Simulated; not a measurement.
# UHF/3-21G run of SiCNF2 (SMILES N#C[Si](F)F)

What is the electronic atomisation energy of SiCNF2 at UHF/3-21G? 

Program for the calculation: unnamed code.

36 further runs of the same task are left out: 36 set aside as unsound or not needed.

## 1. The system as given

The species is SiCNF2 (5 atoms), meant as a doublet with charge 0. SMILES: `N#C[Si](F)F`. Geometry: relaxed at PBE0-D4/def2-TZVP.

Bond lengths: N1–C2 1.152 Å, C2–Si3 1.842 Å, Si3–F4 1.580 Å, Si3–F5 1.580 Å. Angles: N1–C2–Si3 172.4°, C2–Si3–F4 107.6°, C2–Si3–F5 107.6°, F4–Si3–F5 108.8°.

## 2. The energy at UHF/3-21G

The input, job.yaml:

```yaml
crystal:
  periodic: [false, false, false]
  atoms:
    - symbol: N
      position_ang: [1.426100, -1.103800, 1.364300]
    - symbol: C
      position_ang: [0.743000, -0.566400, 0.607500]
    - symbol: Si
      position_ang: [-0.192800, 0.214100, -0.773500]
    - symbol: F
      position_ang: [-1.655600, -0.382400, -0.757500]
    - symbol: F
      position_ang: [-0.270900, 1.764900, -0.482300]
basis:
  gaussian:
    orbitals: 3-21G.json
magnetization:
  spin_polarized: true
  initial_magnetization: 1
hamiltonian:
  xc: hf
accuracy: high
output:
  orbitals: {seedname: orbitals}
```

The basis set 3-21G is read from a file made from the Basis Set Exchange's data (not shown).

On the command line:

```bash
$ dft run job.yaml --threads 1 --pin off --max-ram 3480MiB --events-out events.jsonl --progress --plain --runs-dir runs
```

Output:

```text
Warning: RAYON_NUM_THREADS=1 ignored (pool sized by the plan → 1); use --threads N
Functional definition: HF
  name "HF"
  exchange = exact_x
  correlation = 0
1060 factors; integrals over basis functions are off by at most 5.2e-9 eV
mean field evaluation 1: about -15699.6488 eV, gradient 2.7e1 eV
mean field evaluation 2: about -15699.6627 eV, gradient 2.7e1 eV
mean field evaluation 4: about -15703.1673 eV, gradient 3.3e0 eV
mean field evaluation 8: about -15703.2652 eV, gradient 4.1e-1 eV
mean field evaluation 16: about -15703.2718 eV, gradient 1.3e-8 eV
mean field evaluation 32: about -15703.2489 eV, gradient 3.5e-1 eV
mean field evaluation 64: about -15688.8045 eV, gradient 1.3e1 eV
mean field -15703.27183730 eV, -577.0845959610 hartree, gradient 4.2e-8 eV, S^2 0.773557; 0 other end points of the search recorded, 0 dependent functions left out
reference -15703.27183730 eV, -577.0845959610 hartree; 23, 22 occupied and 26, 27 virtual orbitals, 1060 factors
Total energy: -15703.27183730 eV, -577.0845959610 hartree
```

Wall time 0.58 s (1 thread of AMD EPYC 9R45 (Zen 5), shared host); peak memory 0.15 GiB.

## 3. The C atom, same level

The input, job.yaml:

```yaml
crystal:
  periodic: [false, false, false]
  atoms:
    - {symbol: C, position_ang: [0.000000, 0.000000, 0.000000]}
basis:
  gaussian:
    orbitals: 3-21G.json
total_charge: 0
magnetization:
  spin_polarized: true
  initial_magnetization: 2
hamiltonian:
  xc: hf
accuracy: high
```

The basis set 3-21G is read from a file made from the Basis Set Exchange's data (not shown).

On the command line:

```bash
$ dft run job.yaml --threads 1 --pin off --max-ram 3480MiB --events-out events.jsonl --progress --plain --runs-dir runs
```

Output:

```text
Warning: RAYON_NUM_THREADS=1 ignored (pool sized by the plan → 1); use --threads N
[... 4 set-up lines as earlier in the session ...]
42 factors; integrals over basis functions are off by at most 3.1e-9 eV
mean field evaluation 1: about -1019.7341 eV, gradient 4.9e0 eV
mean field evaluation 2: about -1019.7347 eV, gradient 4.9e0 eV
mean field evaluation 4: about -1019.9117 eV, gradient 1.9e-1 eV
mean field evaluation 8: about -1019.9119 eV, gradient 6.4e-5 eV
mean field evaluation 16: about -1019.9118 eV, gradient 6.1e-2 eV
mean field evaluation 32: about -1019.9119 eV, gradient 2.8e-8 eV
mean field -1019.91186813 eV, -37.4810698326 hartree, gradient 2.8e-8 eV, S^2 2.000971; 2 other end points of the search recorded, 0 dependent functions left out
reference -1019.91186813 eV, -37.4810698326 hartree; 4, 2 occupied and 5, 7 virtual orbitals, 42 factors
Total energy: -1019.91186813 eV, -37.4810698326 hartree
```

Run time: 0.04 s. Hardware: 1 thread of AMD EPYC 9R45 (Zen 5), shared host.

## 4. The F atom, same level

The input, in.yaml:

```yaml
basis:
  gaussian:
    orbitals: 3-21G.json
crystal:
  periodic: [false, false, false]
  atoms:
    - {symbol: F, position_ang: [0.000000, 0.000000, 0.000000]}
magnetization:
  spin_polarized: true
  initial_magnetization: 1
accuracy: high
hamiltonian:
  xc: hf
```

The basis set 3-21G is read from a file made from the Basis Set Exchange's data (not shown).

Run the same way, it converges to -98.84501 Eh (log not shown).

## 5. The N atom, same level

The input, run.yaml:

```yaml
crystal:
  periodic: [false, false, false]
  atoms:
    - {symbol: N, position_ang: [0.000000, 0.000000, 0.000000]}
basis:
  gaussian:
    orbitals: 3-21G.json
magnetization:
  spin_polarized: true
  initial_magnetization: 3
hamiltonian:
  xc: hf
accuracy: high
```

The basis set 3-21G is read from a file made from the Basis Set Exchange's data (not shown).

Run the same way, it converges to -54.10539 Eh (log not shown).

## 6. The Si atom at the same level

The input, run.yaml:

```yaml
crystal:
  periodic: [false, false, false]
  atoms:
    - {symbol: Si, position_ang: [0.000000, 0.000000, 0.000000]}
basis:
  gaussian:
    orbitals: 3-21G.json
magnetization:
  spin_polarized: true
  initial_magnetization: 2
hamiltonian:
  xc: hf
accuracy: high
```

The basis set 3-21G is read from a file made from the Basis Set Exchange's data (not shown).

Run the same way, it converges to -287.34443 Eh (log not shown).

## 7. Summary of results

Level: UHF/3-21G.

```
                                    quantity          value
                      molecule: total energy  -577.08460 Eh
molecule: HOMO energy (highest over α and β)      -11.22 eV
 molecule: LUMO energy (lowest over α and β)       -0.22 eV
                              molecule: ⟨S²⟩          0.774
                        C atom: total energy   -37.48107 Eh
                                C atom: ⟨S²⟩          2.001
                        F atom: total energy   -98.84501 Eh
                                F atom: ⟨S²⟩          0.750
                        N atom: total energy   -54.10539 Eh
                                N atom: ⟨S²⟩          3.752
                       Si atom: total energy  -287.34443 Eh
                               Si atom: ⟨S²⟩          2.000
               electronic atomisation energy      12.618 eV
```

Taking the molecule apart into free atoms costs 12.62 eV (1217 kJ/mol), before zero-point energy and without spin-orbit coupling. Hartree–Fock lacks the correlation of the bonding pairs, which as a rule makes this value much too low; in minimal bases other errors can mask that. The basis has no polarisation functions, which makes bonds too weak.
